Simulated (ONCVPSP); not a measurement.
# Ar: an input that ONCVPSP accepts and what odd changes do to it

Aim: generate and test a potential, then make single odd or senseless changes to its input and see how the program answers each.

Method: ONCVPSP 4.0.1, PBEsol, scalar-relativistic.

12 further runs of the same task are left out: 7 that didn't finish, 5 set aside as unsound or not needed.

**1. Settings**

Typed settings, in words:

```json
{"element": "argon (Ar, Z = 18)", "type": "optimised norm-conserving Vanderbilt (ONCV)", "frozen core": "[He]", "valence charge": "16", "reference configuration": "2s2 2p6 3s2 3p6", "partial waves": "2s+3s: rc 0.80 bohr, ncon 4, nbas 9, qcut 15.1 1/bohr, 2 projectors; 2p+3p: rc 0.65 bohr, ncon 4, nbas 7, qcut 22.8 1/bohr, 2 projectors; d scattering state at 0.07 Ha: rc 0.90 bohr, ncon 5, nbas 8, qcut 12.6 1/bohr, 2 projectors, debl 3.6 Ha", "local potential": "polynomial inside 0.55 bohr (lpopt 5, dvloc0 4 Ha)", "core correction": "not asked for"}
```

An earlier all-electron run gives the scale for the radii.

All-electron outer shells of the reference configuration (PBEsol, scalar-relativistic, ld1.x):

```json
{"shell": "1s", "level (eV)": "-3115.58", "outermost node (bohr)": "–", "outermost maximum (bohr)": "0.06"}
{"shell": "2s", "level (eV)": "-296.45", "outermost node (bohr)": "0.12", "outermost maximum (bohr)": "0.34"}
{"shell": "2p", "level (eV)": "-229.66", "outermost node (bohr)": "–", "outermost maximum (bohr)": "0.28"}
{"shell": "3s", "level (eV)": "-24.20", "outermost node (bohr)": "0.52", "outermost maximum (bohr)": "1.17"}
{"shell": "3p", "level (eV)": "-10.23", "outermost node (bohr)": "0.49", "outermost maximum (bohr)": "1.30"}
```

**2. The input that generates**

Input file Ar.dat:

```
# ATOM AND REFERENCE CONFIGURATION
# atsym  z   nc   nv     iexc    psfile
  Ar 18.00    1    4  -116133      upf
#
#   n    l    f
    1    0    2.00
    2    0    2.00
    2    1    6.00
    3    0    2.00
    3    1    6.00
#
# PSEUDOPOTENTIAL AND OPTIMIZATION
# lmax
    2
#
#   l,   rc,      ep,       ncon, nbas, qcut
    0    0.80    0.00    4    9   15.10
    1    0.65    0.00    4    7   22.80
    2    0.90    0.07    5    8   12.60
#
# LOCAL POTENTIAL
# lloc, lpopt,  rc(5),   dvloc0
    4    5    0.55    4.00
#
# VANDERBILT-KLEINMAN-BYLANDER PROJECTORs
# l, nproj, debl
    0    2    2.70
    1    2    0.80
    2    2    3.60
#
# MODEL CORE CHARGE
# icmod, fcfact, rcfact
    0    0.00    0.00
#
# LOG DERIVATIVE ANALYSIS
# epsh1, epsh2, depsh
  -12.00    5.00    0.04
#
# OUTPUT GRID
# rlmax, drl
    6.00    0.01
#
# TEST CONFIGURATIONS
# ncnf
    4
# nvcnf
#   n    l    f
    4
    2    0    2.00
    2    1    6.00
    3    0    2.00
    3    1    5.00
#
    4
    2    0    2.00
    2    1    6.00
    3    0    2.00
    3    1    4.00
#
    4
    2    0    2.00
    2    1    6.00
    3    0    2.00
    3    1    3.00
#
    4
    2    0    2.00
    2    1    6.00
    3    0    2.00
    3    1    5.50
#
```

On the command line:

```
oncvpsp.x < Ar.dat > Ar.out
```

Output in Ar.out (without the consistency checks and plot data):

```text
ONCVPSP  (Optimized Norm-Conservinng Vanderbilt PSeudopotential)
scalar-relativistic version 4.0.1

#   n    l    f        energy (Ha)
    1    0    2.00    -1.1449546E+02
    2    0    2.00    -1.0894365E+01
    2    1    6.00    -8.4397725E+00
    3    0    2.00    -8.8936976E-01
    3    1    6.00    -3.7606385E-01

Reference configufation results
  iterations    22
  all-electron total energy (Ha)   -5.28483988D+02

Begin loop to  construct optimized pseudo wave functions
and semi-local pseudopoentials for all angular momenta

Calculating optimized projector #   1

 for l=   0

    Fraction of norm inside rc  0.969034
    Optimizing pswf for qcut=  15.09 a_B^-1,  ecut= 113.78 Ha
    Residual kinetic energy error=  2.59D-07 Ha

    Energy error per electron        Cutoff
         Ha          eV             Ha
         0.01000     0.27211       48.33
         0.00100     0.02721       61.02
         0.00010     0.00272       72.01
         0.00001     0.00027       81.27

Calculating optimized projector #   2

 for l=   0

    Fraction of norm inside rc  0.095632
    Optimizing pswf for qcut=  15.09 a_B^-1,  ecut= 113.78 Ha
    Residual kinetic energy error=  3.73D-06 Ha

    Energy error per electron        Cutoff
         Ha          eV             Ha
         0.01000     0.27211       38.19
         0.00100     0.02721       50.09
         0.00010     0.00272       60.53
         0.00001     0.00027      101.22

Calculating optimized projector #   1

 for l=   1

    Fraction of norm inside rc  0.915950
    Optimizing pswf for qcut=  22.78 a_B^-1,  ecut= 259.51 Ha
    Residual kinetic energy error=  2.87D-06 Ha

    Energy error per electron        Cutoff
         Ha          eV             Ha
         0.01000     0.27211      174.21
         0.00100     0.02721      204.72
         0.00010     0.00272      228.49
         0.00001     0.00027      247.73

Calculating optimized projector #   2

 for l=   1

    Fraction of norm inside rc  0.040333
    Optimizing pswf for qcut=  22.78 a_B^-1,  ecut= 259.51 Ha
    Residual kinetic energy error=  3.34D-06 Ha

    Energy error per electron        Cutoff
         Ha          eV             Ha
         0.01000     0.27211      148.43
         0.00100     0.02721      189.78
         0.00010     0.00272      222.34
         0.00001     0.00027      247.56

   Wellstate for l =  2  n =  3
     eigenvalue =   0.0700
     asymptotic potential =   0.5700
     half-point radius = 28.3127

   Wellstate for l =  2  n =  5
     eigenvalue =   3.6700
     asymptotic potential =   4.1700
     half-point radius =  2.8864

Calculating optimized projector #   1

 for l=   2

    Fraction of norm inside rc  0.000443
    Optimizing pswf for qcut=  12.60 a_B^-1,  ecut=  79.34 Ha
    Residual kinetic energy error=  7.98D-07 Ha

    Energy error per electron        Cutoff
         Ha          eV             Ha
         0.01000     0.27211        0.51
         0.00100     0.02721       10.72
         0.00010     0.00272       33.25
         0.00001     0.00027       57.25

Calculating optimized projector #   2

 for l=   2

    Fraction of norm inside rc  0.084145
    Optimizing pswf for qcut=  12.60 a_B^-1,  ecut=  79.34 Ha
    Residual kinetic energy error=  6.02D-04 Ha

    Energy error per electron        Cutoff
         Ha          eV             Ha
         0.01000     0.27211       53.23
         0.00100     0.02721       75.12
         0.00010     0.00272      102.70
         0.00001     0.00027      228.60

Construct Vanderbilt / Kleinmman-Bylander projectors

B matrix Hermiticity error, ll=   0
   1   2    2.3098E-03

  Orthonormal projector coefficients  8.0876E+00 -3.0731E-01

B matrix Hermiticity error, ll=   1
   1   2    1.4877E-03

  Orthonormal projector coefficients -3.3543E+01 -9.6359E+00

B matrix Hermiticity error, ll=   2
   1   2   -9.0126E-06

  Orthonormal projector coefficients -1.2249E+01 -2.8121E+00

Pseudoatom total energy -212.986615

Diagnostic tests using Vanderbilt-Kleinman-Bylander pseudopotentials
  1 or more projectors used as specified by nproj input data

   l    rcore       rmatch      e in        delta e   norm test  slope test

   0   0.8024729   0.8268378 -10.8943646  -0.0000020   1.0005114   1.0004573
   0   0.8024729   0.8268378  -0.8893698   0.0000284   1.0000528   1.0000544

   1   0.6508802   0.6706423  -8.4397725  -0.0000886   1.0003341   1.0003736
   1   0.6508802   0.6706423  -0.3760639   0.0000902   1.0002049   1.0001899

   2   0.9044613   0.9319227   0.0700000   0.0000371   1.0001394   1.0001394
   2   0.9044613   0.9319227   3.6700000   0.0000022   1.0003129   1.0003129

 Testing for bound ghosts
   n   l    E NL Schr. Eq   E Basis Diag.   E Cutoff

   1   0      -10.894367      -10.894365    544.57
   2   0       -0.889341       -0.709910    544.57

   2   1       -8.439861       -8.439715    527.09
   3   1       -0.375974        0.376397    527.09

 Testing for highly-localized positive-energy ghosts
       l    <radius>/rc     E Basis Diag.   E Cutoff

Test configuration 0

   n   l     f        eae           eps        diff
   1   0  2.0000 -114.49546142
   2   0  2.0000  -10.89436455  -10.89436652   -1.96D-06
   2   1  6.0000   -8.43977248   -8.43986109   -8.86D-05
   3   0  2.0000   -0.88936976   -0.88934132    2.84D-05
   3   1  6.0000   -0.37606385   -0.37597361    9.02D-05

    Total energies and differences
      AE_ref= -5.28483988D+02  AE_tst= -5.28483988D+02  dif=  0.00D+00
      PS_ref= -2.12986615D+02  PS_tst= -2.12986615D+02  dif= -4.26D-13
      PSP excitation error=  4.26D-13

Test configuration 1

   n   l     f        eae           eps        diff
   1   0  2.0000 -115.01638253
   2   0  2.0000  -11.40433347  -11.40436154   -2.81D-05
   2   1  6.0000   -8.95106565   -8.95008788    9.78D-04
   3   0  2.0000   -1.34493866   -1.34491838    2.03D-05
   3   1  5.0000   -0.81102151   -0.81085749    1.64D-04

    Total energies and differences
      AE_ref= -5.28483988D+02  AE_tst= -5.27895490D+02  dif=  5.88D-01
      PS_ref= -2.12986615D+02  PS_tst= -2.12398181D+02  dif=  5.88D-01
      PSP excitation error=  6.26D-05

Test configuration 2

   n   l     f        eae           eps        diff
   1   0  2.0000 -115.62894521
   2   0  2.0000  -11.99620292  -11.99642348   -2.21D-04
   2   1  6.0000   -9.54535908   -9.54263136    2.73D-03
   3   0  2.0000   -1.85370731   -1.85370826   -9.44D-07
   3   1  4.0000   -1.29957750   -1.29927279    3.05D-04

    Total energies and differences
      AE_ref= -5.28483988D+02  AE_tst= -5.26844317D+02  dif=  1.64D+00
      PS_ref= -2.12986615D+02  PS_tst= -2.11347139D+02  dif=  1.64D+00
      PSP excitation error=  1.95D-04

Test configuration 3

   n   l     f        eae           eps        diff
   1   0  2.0000 -116.32505242
   2   0  2.0000  -12.66047011  -12.66104923   -5.79D-04
   2   1  6.0000  -10.21329902  -10.20803103    5.27D-03
   3   0  2.0000   -2.40605023   -2.40606802   -1.78D-05
   3   1  3.0000   -1.83290382   -1.83234536    5.58D-04

    Total energies and differences
      AE_ref= -5.28483988D+02  AE_tst= -5.25281665D+02  dif=  3.20D+00
      PS_ref= -2.12986615D+02  PS_tst= -2.09784777D+02  dif=  3.20D+00
      PSP excitation error=  4.85D-04

Test configuration 4

   n   l     f        eae           eps        diff
   1   0  2.0000 -114.74371638
   2   0  2.0000  -11.13826168  -11.13825690    4.79D-06
   2   1  6.0000   -8.68420463   -8.68383912    3.66D-04
   3   0  2.0000   -1.10965630   -1.10962930    2.70D-05
   3   1  5.5000   -0.58607207   -0.58595070    1.21D-04

    Total energies and differences
      AE_ref= -5.28483988D+02  AE_tst= -5.28244146D+02  dif=  2.40D-01
      PS_ref= -2.12986615D+02  PS_tst= -2.12746800D+02  dif=  2.40D-01
      PSP excitation error=  2.63D-05
```

Run time: 4 s. Hardware: 1 thread, shared host.

Partial waves on a coarse radial grid (AE all-electron, PS pseudo):

```
r (bohr)    2s AE   2s PS
   0.045  -0.7629  0.3350
   0.090  -0.3806  0.6517
   0.135   0.2667  0.9332
   0.180   0.8451  1.1660
   0.225   1.2590  1.3419
   0.270   1.5048  1.4567
   0.315   1.6118  1.5113
   0.360   1.6161  1.5110
   0.405   1.5509  1.4639
   0.450   1.4430  1.3808
   0.495   1.3119  1.2725
   0.540   1.1718  1.1495
   0.585   1.0321  1.0210
   0.630   0.8989  0.8941
   0.675   0.7758  0.7741
   0.720   0.6647  0.6641
   0.765   0.5660  0.5657
   0.810   0.4794  0.4792
   0.855   0.4044  0.4042
   0.900   0.3398  0.3396
   0.945   0.2845  0.2843
   0.990   0.2375  0.2374
   1.035   0.1977  0.1976
   1.080   0.1642  0.1641
   1.125   0.1361  0.1360
   1.170   0.1126  0.1126
```

**3. Transferability, from the output's test configurations**

Energies count from the reference configuration 2s2 2p6 3s2 3p6; the error is all-electron less pseudo.

```csv
valence configuration,charge,ΔE all-electron (eV),error AE − PS (meV)
2s2 2p6 3s2 3p5,+1,16.014,+1.7
2s2 2p6 3s2 3p4,+2,44.618,+5.3
2s2 2p6 3s2 3p3,+3,87.140,+13
2s2 2p6 3s2 3p5.5,+0.5,6.526,+0.7
```

**4. Scattering by logarithmic derivatives**

Taken from the files of the generation run. The phase is arctan(r·R′/R) of the radial function R, unwrapped, with energies in Ha. A pole is an energy at which the radial function vanishes at the test radius. The pseudo phase is shifted by a multiple of π to meet the all-electron one at the reference energy. Levels narrower than the energy grid can be missing from the poles. The last column is the largest difference on the grid between −0.5 and +0.5 Ha.

| channel | radius (bohr) | reference (Ha) | poles AE | poles PS | window around the reference with phases within 0.05 rad (Ha) | largest difference near zero (rad) |
| --- | --- | --- | --- | --- | --- | --- |
| s | 0.81 | -0.89 | -9.96 | -9.96 | the whole range | 0.000 |
| p | 0.66 | -0.38 | -6.21 | -6.21 | the whole range | 0.000 |
| d | 0.92 | 0.07 | none | none | the whole range | 0.000 |

Phases (rad) along the scan:

```
E (Ha)    s AE    s PS    d AE    d PS
-11.96  -0.436  -0.436   1.285   1.285
-11.08  -1.244  -1.244   1.271   1.271
-10.20  -1.526  -1.526   1.255   1.255
 -9.32  -1.658  -1.658   1.236   1.236
 -8.44  -1.741  -1.741   1.214   1.214
 -7.56  -1.804  -1.804   1.188   1.188
 -6.68  -1.859  -1.859   1.156   1.156
 -5.80  -1.913  -1.914   1.116   1.116
 -4.92  -1.971  -1.972   1.065   1.065
 -4.04  -2.037  -2.037   0.998   0.998
 -3.16  -2.116  -2.116   0.905   0.905
 -2.28  -2.216  -2.216   0.770   0.770
 -1.40  -2.347  -2.347   0.566   0.566
 -0.52  -2.524  -2.524   0.255   0.255
  0.36  -2.763  -2.763  -0.167  -0.167
  1.24  -3.065  -3.065  -0.590  -0.590
  2.12  -3.394  -3.394  -0.905  -0.905
  3.00  -3.689  -3.690  -1.113  -1.113
  3.88  -3.918  -3.920  -1.252  -1.252
  4.76  -4.087  -4.089  -1.350  -1.350
```

**5. Convergence and ghost test**

Read off the output, the cutoffs (Ha) at which the residual kinetic energy of the hardest occupied pseudo-wave falls to 1 and 0.1 mHa per electron: 205 Ha and 228 Ha.

The program's own ghost test: no bound ghost flagged; no localised positive-energy state flagged.

Cutoff (Ha) at which the first wave of each channel reaches a given error (Ha per electron):

```
  error     s      p     d
1.0e-02  48.3  174.2   0.5
3.2e-03  55.3  190.6   4.0
1.0e-03  61.0  204.7  10.7
3.2e-04  67.3  217.0  20.7
1.0e-04  72.0  228.5  33.3
3.2e-05  77.0  238.3  45.9
1.0e-05  81.3  247.7  57.3
```

**6. Odd change: qcut of l = 0 set to 25.00**

Ar.dat, as its differences from that of step 2:

```diff
@@ -16,3 +16,3 @@
 #   l,   rc,      ep,       ncon, nbas, qcut
-    0    0.80    0.00    4    9   15.10
+    0    0.80    0.00    4    9   25.00
     1    0.65    0.00    4    7   22.80
```

On the command line:

```
oncvpsp.x < Ar.dat > Ar.out
```

What the program wrote to Ar.out (without the consistency checks and plot data):

```text
[... the first 198 lines are left out ...]
   1   0  2.0000 -116.32505242
   2   0  2.0000  -12.66047011  -12.65970314    7.67D-04
   2   1  6.0000  -10.21329902  -10.20895686    4.34D-03
   3   0  2.0000   -2.40605023   -2.40596436    8.59D-05
   3   1  3.0000   -1.83290382   -1.83242140    4.82D-04

    Total energies and differences
      AE_ref= -5.28483988D+02  AE_tst= -5.25281665D+02  dif=  3.20D+00
      PS_ref= -2.12287974D+02  PS_tst= -2.09086063D+02  dif=  3.20D+00
      PSP excitation error=  4.12D-04

Test configuration 4

   n   l     f        eae           eps        diff
   1   0  2.0000 -114.74371638
   2   0  2.0000  -11.13826168  -11.13817850    8.32D-05
   2   1  6.0000   -8.68420463   -8.68393395    2.71D-04
   3   0  2.0000   -1.10965630   -1.10961644    3.99D-05
   3   1  5.5000   -0.58607207   -0.58595344    1.19D-04

    Total energies and differences
      AE_ref= -5.28483988D+02  AE_tst= -5.28244146D+02  dif=  2.40D-01
      PS_ref= -2.12287974D+02  PS_tst= -2.12048159D+02  dif=  2.40D-01
      PSP excitation error=  2.58D-05
```

It took 4 s on 1 thread, shared host.

The program runs through. It prints 0 bound and 0 positive-energy ghost lines; the largest excitation error is 11.2 meV, against 13.2 meV before the change. 

**7. Odd change: occupation of the last valence shell set to 7.50**

Ar.dat, as its differences from that of step 2:

```diff
@@ -9,3 +9,3 @@
     3    0    2.00
-    3    1    6.00
+    3    1    7.50
 #
```

On the command line:

```
oncvpsp.x < Ar.dat > Ar.out
```

Output in Ar.out (without the consistency checks and plot data):

```text
ONCVPSP  (Optimized Norm-Conservinng Vanderbilt PSeudopotential)
scalar-relativistic version 4.0.1 03/01/2019

While it is not required under the terms of the GNU GPL, it is
suggested that you cite D. R. Hamann, Phys. Rev. B 88, 085117 (2013)
in any publication utilizing these pseudopotentials.

test_data: reference configuration is negative ion
ERROR: test_data found   1 ERROR; stopping
```

Wall time 0.01 s (1 thread, shared host).

The program refuses the input: "test_data: reference configuration is negative ion". 

**8. Results**

The unchanged input:

| quantity | value |
| --- | --- |
| cutoffs for 1 and 0.1 mHa per electron, occupied waves | 205 Ha and 228 Ha |
| bound ghosts | none found |
| GHOST(+) flags | none at low energy |
| largest test error (AE − PS) | +13 meV, for 2s2 2p6 3s2 3p3 |
| largest phase difference near zero energy, channels read | 0.000 rad |

| odd change | end |
| --- | --- |
| qcut of l = 0 set to 25.00 | ran through |
| occupation of the last valence shell set to 7.50 | refused |

The unchanged input by itself. By total energies transferability is good: the largest error is 13 meV on 87.1 eV, for 2s2 2p6 3s2 3p3. The potential is very hard: the looser tolerance needs 205 Ha. No bound ghost shows below the valence levels. Near zero energy the phases of the channels with partial waves agree within 0.001 rad.

1 of the 2 changed inputs ran to the end; their files were not put through the further tests.
